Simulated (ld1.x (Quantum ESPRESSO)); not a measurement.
# Pseudopotential generation for iron: TM, PBEsol

Task: generate the file, and judge it by its errors in other configurations, its logarithmic derivatives, its ghosts and its cutoff.

Method: ld1.x (Quantum ESPRESSO) 7.5, PBEsol, scalar-relativistic.

## Step 1: The atom and the settings

The settings as typed:

```json
{
 "element": "iron (Fe, Z = 26)",
 "type": "norm-conserving Troullier–Martins (Kleinman–Bylander form)",
 "frozen core": "[Ar]",
 "valence charge": "8",
 "reference configuration": "3d7 4s1 4p0",
 "partial waves": "4s (bound): rc 2.35 bohr; 4p (bound, empty): rc 3.45 bohr; 3d (bound): rc 1.70 bohr",
 "local potential": "all-electron potential smoothed inside 1.40 bohr (lloc = -1)",
 "core correction": "Bessel-smoothed model core, default radius (core density twice the valence density)"
}
```

The outer shells as boxes (Hund's rule for the drawing; the calculation is spin-unpolarised):

```
[Ar] core
3d [↑↓][↑↓][↑ ][↑ ][↑ ]
4s [↑ ]
4p [  ][  ][  ]
```

The nodes and maxima of the atom's own shells, from an earlier all-electron run, set the scale for the radii.

All-electron outer shells of the reference configuration (PBEsol, scalar-relativistic, ld1.x):

| shell | level (eV) | outermost node (bohr) | outermost maximum (bohr) |
| --- | --- | --- | --- |
| 3s | -89.23 | 0.33 | 0.70 |
| 3p | -55.52 | 0.30 | 0.72 |
| 4s | -4.26 | 1.01 | 2.53 |
| 3d | -3.83 | – | 0.73 |
| 4p | -0.82 | 1.12 | 3.69 |

## Step 2: Generation

Input file Fe.in:

```
 &input
   title='Fe', zed=26., rel=1, dft='PBESOL', iswitch=3,
   config='[Ar] 3d7 4s1 4p0',
   nld=3, rlderiv=3.75, eminld=-2.0, emaxld=5.0, deld=0.02
 /
 &inputp
   pseudotype=2, tm=.true., lloc=-1, rcloc=1.40,
   nlcc=.true., new_core_ps=.true.,
   file_pseudopw='Fe.UPF', file_wfcaegen='ae.wfc', file_wfcncgen='nc.wfc', file_beta='beta', file_chi='chi'
 /
3
4S  1  0   1.00   0.00  2.35  2.35  0.0
4P  2  1   0.00   0.00  3.45  3.45  0.0
3D  3  2   7.00   0.00  1.70  1.70  0.0
 &test
   configts(1)='3d7 4s1 4p0'
 /
```

Launch:

```sh
$ ld1.x < Fe.in > Fe.out
```

Output in Fe.out (without the banner and most projector matrices):

```text
     Program LD1 v.7.5
     --------------------------- All-electron run ----------------------------

     Fe
     scalar relativistic calculation

     atomic number is 26.00
     dft =PBESOL   lsd =0 sic =0 latt =0  beta=0.20 tr2=1.0E-14
     Exchange-correlation= PBESOL
                           (   1   4  10   8   0   0   0)
     mesh =1191 r(mesh) = 101.18024 a.u. xmin = -7.00 dx = 0.01250
     1 Ry =  13.60569312 eV, c = 137.03599908

     n l     nl                  e(Ry)          e(Ha)          e(eV)
     1 0     1S 1( 2.00)      -513.5517      -256.7758     -6987.2267
     2 0     2S 1( 2.00)       -59.8124       -29.9062      -813.7887
     2 1     2P 1( 6.00)       -50.9345       -25.4672      -692.9989
     3 0     3S 1( 2.00)        -6.5580        -3.2790       -89.2266
     3 1     3P 1( 6.00)        -4.0808        -2.0404       -55.5224
     3 2     3D 1( 7.00)        -0.2817        -0.1409        -3.8329
     4 0     4S 1( 1.00)        -0.3131        -0.1566        -4.2605
     4 1     4P 1( 0.00)        -0.0604        -0.0302        -0.8217

     final scf error:  3.9E-15 reached in  28 iterations

     Etot =   -2542.585374 Ry,   -1271.292687 Ha,  -34593.636339 eV

     Ekin =    2572.653948 Ry,    1286.326974 Ha,   35002.740130 eV
     Encl =   -6090.299184 Ry,   -3045.149592 Ha,  -82862.741729 eV
     Eh   =    1084.118245 Ry,     542.059123 Ha,   14750.180151 eV
     Exc  =    -109.058383 Ry,     -54.529191 Ha,   -1483.814891 eV

     normalization and overlap integrals

     s(1S/1S) =  1.000000  <r> =   0.0585  <r2> =    0.0046  r(max) =   0.0385
     s(2S/2S) =  1.000000  <r> =   0.2671  <r2> =    0.0843  r(max) =   0.2213
     s(2P/2P) =  1.000000  <r> =   0.2356  <r2> =    0.0682  r(max) =   0.1790
     s(3S/3S) =  1.000000  <r> =   0.8150  <r2> =    0.7682  r(max) =   0.6990
     s(3P/3P) =  1.000000  <r> =   0.8654  <r2> =    0.8864  r(max) =   0.7167
     s(3D/3D) =  1.000000  <r> =   1.2737  <r2> =    2.3300  r(max) =   0.7257
     s(4S/4S) =  1.000000  <r> =   3.1848  <r2> =   11.9041  r(max) =   2.5330
     s(4P/4P) =  1.000000  <r> =   5.1349  <r2> =   32.3848  r(max) =   3.6855

     ------------------------ End of All-electron run ------------------------

     --------------------- Generating NC pseudopotential ---------------------

      Generating local potential from pseudized AE potential:
      Matching radius rcloc =   1.4000

      Local pseudo, rcloc= 1.408 Estimated cut-off energy=    12.59 Ry

      Computing core charge for nlcc:

       r > 0.79 : true rho core
      Core charge pseudized with two Bessel functions
      Integrated core pseudo-charge :   9.64

      Wfc   4S  rcut= 2.380  Using Troullier-Martins method

      Wfc   4P  rcut= 3.462  Using Troullier-Martins method

      Wfc   3D  rcut= 1.719  Using Troullier-Martins method

     ------------------- End of pseudopotential generation -------------------

     [... the all-electron block is printed once more ...]


     Computing logarithmic derivative in   3.75532
     Computing logarithmic derivative in   3.75532
     Computing the partial wave expansion
     R is outside the sphere for l=    0 j= 0.00
     R is outside the sphere for l=    1 j= 0.00
     R is outside the sphere for l=    2 j= 0.00

     ---------------------- Testing the pseudopotential ----------------------

     Fe
     scalar relativistic calculation

     atomic number is 26.00   valence charge is  8.00
     dft =PBESOL   lsd =0 sic =0 latt =0  beta=0.20 tr2=1.0E-14
     mesh =1191 r(mesh) = 101.18024 xmin = -7.00 dx = 0.01250

     n l     nl             e AE (Ry)        e PS (Ry)    De AE-PS (Ry)
     3 2     3D   1( 7.00)       -0.28171       -0.28171        0.00000
     1 0     4S   1( 1.00)       -0.31314       -0.31314        0.00000
     2 1     4P   1( 0.00)       -0.06039       -0.06039        0.00000

     eps = 4.9E-15  iter = 12

     Etot =   -2542.585374 Ry,   -1271.292687 Ha,  -34593.636339 eV
     Etotps =   -59.565342 Ry,     -29.782671 Ha,    -810.427769 eV

     Ekin =      65.274924 Ry,      32.637462 Ha,     888.110579 eV
     Encl =    -110.277033 Ry,     -55.138517 Ha,   -1500.395473 eV
     Ehrt =      40.677352 Ry,      20.338676 Ha,     553.443574 eV
     Ecxc =     -30.393403 Ry,     -15.196701 Ha,    -413.523312 eV
     (Ecc =     -17.767853 Ry,      -8.883926 Ha,    -241.743953 eV)
     Epseu=     -24.847182 Ry,     -12.423591 Ha,    -338.063137 eV

     ---------------------- End of pseudopotential test ----------------------
```

Wall time 2.9 s (1 thread of Neoverse-V1, shared host). This counts the later configuration tests of the new file too.

All-electron and pseudo partial waves u(r) = r·R(r), from the program's wave files:

```csv
r (bohr),4s AE,4s PS
0.173,0.1508,0.0201
0.345,-0.0400,0.0420
0.518,-0.2287,0.0682
0.690,-0.2350,0.1006
0.862,-0.1284,0.1418
1.035,0.0184,0.1938
1.208,0.1638,0.2569
1.380,0.2896,0.3280
1.553,0.3918,0.4020
1.725,0.4697,0.4701
1.898,0.5267,0.5259
2.070,0.5653,0.5650
2.242,0.5888,0.5888
2.415,0.6002,0.6002
2.588,0.6016,0.6016
2.760,0.5951,0.5951
2.932,0.5825,0.5825
3.105,0.5651,0.5651
3.278,0.5442,0.5442
3.450,0.5208,0.5208
3.623,0.4957,0.4957
3.795,0.4697,0.4697
3.968,0.4431,0.4431
4.140,0.4167,0.4167
4.312,0.3907,0.3907
4.485,0.3651,0.3651
```

## Step 3: Transferability test

Input file Fe.test.in:

```
 &input
   title='Fe', zed=26., rel=1, dft='PBESOL', iswitch=2,
   config='[Ar] 3d7 4s1 4p0'
 /
 &test
   file_pseudo='Fe.UPF', nconf=8,
   configts(1)='3d7 4s1 4p0',
   configts(2)='3d6 4s2 4p0',
   configts(3)='3d6 4s1 4p0',
   configts(4)='3d6 4s0 4p0',
   configts(5)='3d6 4s0 4p2',
   configts(6)='3d6.5 4s1.5 4p0',
   configts(7)='3d6 4s1 4p1',
   configts(8)='3d5 4s2 4p1'
 /
```

Launch:

```sh
$ ld1.x < Fe.test.in > Fe.test.out
```

Fe.test.out, the pseudopotential blocks, each with the warnings that came before it:

```text
     ---------------------- Testing the pseudopotential ----------------------

     Fe
     scalar relativistic calculation

     atomic number is 26.00   valence charge is  8.00
     dft =PBESOL   lsd =0 sic =0 latt =0  beta=0.20 tr2=1.0E-14
     mesh =1191 r(mesh) = 101.18024 xmin = -7.00 dx = 0.01250

     n l     nl             e AE (Ry)        e PS (Ry)    De AE-PS (Ry)
     3 2     3D   1( 7.00)       -0.28171       -0.28171        0.00000
     1 0     4S   1( 1.00)       -0.31314       -0.31314        0.00000
     2 1     4P   1( 0.00)       -0.06039       -0.06039        0.00000

     eps = 5.2E-17  iter =  6

     Etot =   -2542.585374 Ry,   -1271.292687 Ha,  -34593.636338 eV
     Etotps =   -59.565342 Ry,     -29.782671 Ha,    -810.427759 eV

     Ekin =      65.274925 Ry,      32.637462 Ha,     888.110596 eV
     Encl =    -110.277034 Ry,     -55.138517 Ha,   -1500.395477 eV
     Ehrt =      40.677353 Ry,      20.338676 Ha,     553.443576 eV
     Ecxc =     -30.393403 Ry,     -15.196701 Ha,    -413.523312 eV
     (Ecc =     -17.767853 Ry,      -8.883926 Ha,    -241.743953 eV)
     Epseu=     -24.847183 Ry,     -12.423591 Ha,    -338.063141 eV

     ---------------------- End of pseudopotential test ----------------------

     ---------------------- Testing the pseudopotential ----------------------

     Fe
     [...]
     n l     nl             e AE (Ry)        e PS (Ry)    De AE-PS (Ry)
     3 2     3D   1( 6.00)       -0.55338       -0.57189        0.01851  !
     1 0     4S   1( 2.00)       -0.39031       -0.38805       -0.00226
     2 1     4P   1( 0.00)       -0.09549       -0.09470       -0.00079

     eps = 3.1E-15  iter = 12

     Etot =   -2542.526533 Ry,   -1271.263267 Ha,  -34592.835771 eV
     Etotps =   -59.498034 Ry,     -29.749017 Ha,    -809.511992 eV
     dEtot_ae =       0.058841 Ry
     dEtot_ps =       0.067308 Ry,   Delta E=      -0.008467 Ry

     [...]
     ---------------------- End of pseudopotential test ----------------------

     ---------------------- Testing the pseudopotential ----------------------

     Fe
     [...]
     n l     nl             e AE (Ry)        e PS (Ry)    De AE-PS (Ry)
     3 2     3D   1( 6.00)       -1.17477       -1.19136        0.01659  !
     1 0     4S   1( 1.00)       -0.90596       -0.90378       -0.00218
     2 1     4P   1( 0.00)       -0.53612       -0.53797        0.00186

     eps = 9.6E-15  iter = 14

     Etot =   -2541.883795 Ry,   -1270.941898 Ha,  -34584.090870 eV
     Etotps =   -58.857594 Ry,     -29.428797 Ha,    -800.798364 eV
     dEtot_ae =       0.701579 Ry
     dEtot_ps =       0.707747 Ry,   Delta E=      -0.006169 Ry

     [...]
     ---------------------- End of pseudopotential test ----------------------

     Warning: n=1, l=0 expected 0 nodes, found 1
     ---------------------- Testing the pseudopotential ----------------------

     Fe
     [...]
     n l     nl             e AE (Ry)        e PS (Ry)    De AE-PS (Ry)
     3 2     3D   1( 6.00)       -1.88776       -1.90289        0.01513  !
     1 0     4S   1( 0.00)       -1.46946       -1.50464        0.03517  !
     2 1     4P   1( 0.00)       -1.03466       -1.05058        0.01592  !

     eps = 2.9E-15  iter = 11

     Etot =   -2540.699320 Ry,   -1270.349660 Ha,  -34567.975261 eV
     Etotps =   -57.674159 Ry,     -28.837080 Ha,    -784.696914 eV
     dEtot_ae =       1.886054 Ry
     dEtot_ps =       1.891182 Ry,   Delta E=      -0.005128 Ry

     [...]
     ---------------------- End of pseudopotential test ----------------------

     ---------------------- Testing the pseudopotential ----------------------

     Fe
     [...]
     n l     nl             e AE (Ry)        e PS (Ry)    De AE-PS (Ry)
     3 2     3D   1( 6.00)       -0.78319       -0.78935        0.00617  !
     1 0     4S   1( 0.00)       -0.53062       -0.52407       -0.00655  !
     2 1     4P   1( 2.00)       -0.20327       -0.20116       -0.00211

     eps = 8.0E-15  iter = 16

     Etot =   -2541.902569 Ry,   -1270.951284 Ha,  -34584.346299 eV
     Etotps =   -58.879350 Ry,     -29.439675 Ha,    -801.094368 eV
     dEtot_ae =       0.682805 Ry
     dEtot_ps =       0.685992 Ry,   Delta E=      -0.003186 Ry

     [...]
     ---------------------- End of pseudopotential test ----------------------

     ---------------------- Testing the pseudopotential ----------------------

     Fe
     [...]
     n l     nl             e AE (Ry)        e PS (Ry)    De AE-PS (Ry)
     3 2     3D   1( 6.50)       -0.40466       -0.41082        0.00616  !
     1 0     4S   1( 1.50)       -0.34942       -0.34799       -0.00143
     2 1     4P   1( 0.00)       -0.07665       -0.07598       -0.00067

     eps = 1.6E-15  iter = 13

     Etot =   -2542.580272 Ry,   -1271.290136 Ha,  -34593.566918 eV
     Etotps =   -59.558574 Ry,     -29.779287 Ha,    -810.335684 eV
     dEtot_ae =       0.005102 Ry
     dEtot_ps =       0.006767 Ry,   Delta E=      -0.001665 Ry

     [...]
     ---------------------- End of pseudopotential test ----------------------

     ---------------------- Testing the pseudopotential ----------------------

     Fe
     [...]
     n l     nl             e AE (Ry)        e PS (Ry)    De AE-PS (Ry)
     3 2     3D   1( 6.00)       -0.67642       -0.69078        0.01436  !
     1 0     4S   1( 1.00)       -0.46829       -0.46468       -0.00361
     2 1     4P   1( 1.00)       -0.15574       -0.15465       -0.00109

     eps = 4.7E-15  iter = 15

     Etot =   -2542.222653 Ry,   -1271.111327 Ha,  -34588.701273 eV
     Etotps =   -59.196049 Ry,     -29.598024 Ha,    -805.403275 eV
     dEtot_ae =       0.362721 Ry
     dEtot_ps =       0.369293 Ry,   Delta E=      -0.006572 Ry

     [...]
     ---------------------- End of pseudopotential test ----------------------

     BEWARE! Errors in PS-KS equations
     Warning: n=2, l=1 expected 0 nodes, found 1
     Warning: n=3, l=2 expected 0 nodes, found 1
     ---------------------- Testing the pseudopotential ----------------------

     Fe
     [...]
     n l     nl             e AE (Ry)        e PS (Ry)    De AE-PS (Ry)
     3 2     3D   1( 5.00)       -1.03734       -0.01494       -1.02240  !
     1 0     4S   1( 2.00)       -0.55110       -0.16533       -0.38577  !
     2 1     4P   1( 1.00)       -0.19264       -0.07774       -0.11490  !

     eps = 6.2E-15  iter = 36

     Etot =   -2541.881497 Ry,   -1270.940748 Ha,  -34584.059598 eV
     Etotps =   -18.250963 Ry,      -9.125482 Ha,    -248.317002 eV
     dEtot_ae =       0.703877 Ry
     dEtot_ps =      41.314379 Ry,   Delta E=     -40.610501 Ry

     [...]
     ---------------------- End of pseudopotential test ----------------------
```

1 test gave no usable energy difference (3d5 4s2 4p1).

The tests as a table, with energies relative to 3d7 4s1 4p0. A star marks tests that logged a warning. The frozen-core shift comes from a second all-electron run, not shown, with the core orbitals held at their reference shape; it is that run's ΔE less the relaxed one.

```csv
valence configuration,charge,ΔE all-electron (eV),error AE − PS (meV),frozen-core shift (meV)
3d6 4s2 4p0,0,0.801,-115,+71
3d6 4s1 4p0,+1,9.545,-84,+63
3d6 4s0 4p0 *,+2,25.661,-70,+72
3d6 4s0 4p2,0,9.290,-43,+71
3d6.5 4s1.5 4p0,0,0.069,-23,+13
3d6 4s1 4p1,0,4.935,-89,+70
```

## Step 4: Scattering by logarithmic derivatives

Taken from the files of the generation run. The phase is arctan(r·u′/u) with u = r·R, unwrapped, with energies in Ry. A pole is an energy at which the radial function vanishes at the test radius. The pseudo phase is shifted by a multiple of π to meet the all-electron one at the reference energy. Levels narrower than the energy grid can be missing from the poles. The last column is the largest difference on the grid between −1 and +1 Ry.

| channel | radius (bohr) | reference (Ry) | poles AE | poles PS | window around the reference with phases within 0.05 rad (Ry) | largest difference near zero (rad) |
| --- | --- | --- | --- | --- | --- | --- |
| s | 3.75 | -0.31 | 0.13, 3.50 | 0.13, 3.41 | below 4.7 | 0.000 |
| p | 3.75 | -0.06 | 0.73, 4.20 | 0.69, 1.87, 4.97 | below 1.0 | 0.028 |
| d | 3.75 | -0.28 | -0.25, 1.86 | -0.25, 1.90 | below 2.9 | 0.026 |

Phases (rad) along the scan:

```csv
E (Ry),p AE,p PS,s AE,s PS
-2.00,1.371,1.371,1.359,1.359
-1.52,1.337,1.336,1.313,1.313
-1.04,1.275,1.274,1.213,1.213
-0.56,1.121,1.120,0.674,0.674
-0.08,0.100,0.100,-1.419,-1.419
0.40,-1.396,-1.403,-1.679,-1.678
0.88,-1.619,-1.647,-1.852,-1.852
1.36,-1.759,-2.078,-2.341,-2.353
1.84,-2.034,-4.695,-4.083,-4.108
2.32,-3.625,-4.921,-4.505,-4.515
2.80,-4.439,-5.596,-4.626,-4.633
3.28,-4.597,-7.434,-4.689,-4.698
3.76,-4.668,-7.696,-4.736,-4.748
4.24,-4.716,-7.783,-4.781,-4.802
4.72,-4.757,-7.833,-4.838,-4.886
```

## Step 5: Cutoff and ghost test in a Bessel basis

A separate test, outside the generator: the pseudo-atom's Hamiltonian at the reference potential is diagonalised in spherical Bessel functions j_l(qr) that vanish at 20 bohr, with q² up to the cutoff.

All-electron valence levels (Ry): 4s -0.3131, 4p -0.0604, 3d -0.2817. The lowest levels of each channel (Ry) by cutoff; the last column sums, over occupied levels, occupation times the distance from the level at 400 Ry. A positive value at high cutoff is not a bound level.

```csv
cutoff (Ry),s #1,s #2,p #1,d #1,f #1,Σ f·Δε (mRy)
8,-0.3125,0.0091,-0.0603,0.0587,0.1099,2383.3
12,-0.6624,-0.3067,-0.0603,0.0585,0.1099,2387.8
21,-2.0857,-0.3130,-0.0603,0.0580,0.1099,2378.4
30,-2.3794,-0.3131,-0.0603,0.0571,0.1099,2371.5
45,-2.4642,-0.3131,-0.0603,-0.0399,0.1099,1692.7
55,-2.4717,-0.3131,-0.0603,-0.2014,0.1099,562.3
80,-2.4736,-0.3131,-0.0603,-0.2786,0.1099,21.6
90,-2.4737,-0.3131,-0.0603,-0.2812,0.1099,3.6
100,-2.4737,-0.3131,-0.0603,-0.2814,0.1099,1.8
140,-2.4737,-0.3131,-0.0603,-0.2816,0.1099,1.0
180,-2.4737,-0.3131,-0.0603,-0.2817,0.1099,0.1
400,-2.4737,-0.3131,-0.0603,-0.2817,0.1099,0.0
```

The sum stays within 10 mRy from 90 Ry and within 1 mRy from 140 Ry. The sum leaves out empty levels, which can need more. Ghost test: ghost state, bound below the all-electron valence or empty levels of the same l: s at -33.7 eV.

## Step 6: Results

| quantity | value |
| --- | --- |
| cutoffs for 10 and 1 mRy, occupied levels | 90 Ry and 140 Ry |
| bound ghosts | s at -33.66 eV |
| largest test error (AE − PS) | -115 meV, for 3d6 4s2 4p0 (1 test unsolved) |
| largest phase difference near zero energy, channels read | 0.028 rad |

It has a bound ghost (s), a state that the atom doesn't have, and that rules the file out. By total energies transferability is poor: the largest error is 115 meV on 0.8 eV, for 3d6 4s2 4p0. Freezing the core accounts for most of it. Of the tests 1 gave no usable energy difference, which is a warning in itself. The potential is hard: the looser tolerance needs 90 Ry. The slowest occupied level is 3d: taken alone it needs 90 Ry to come within 1 mRy, against 18 Ry for 4s. Near zero energy the phases of the channels with partial waves agree within 0.028 rad. The pseudo curves have a pole with no partner nearby in the atom's: p at 1.87 Ry. At positive energy that is a spurious or a displaced resonance.
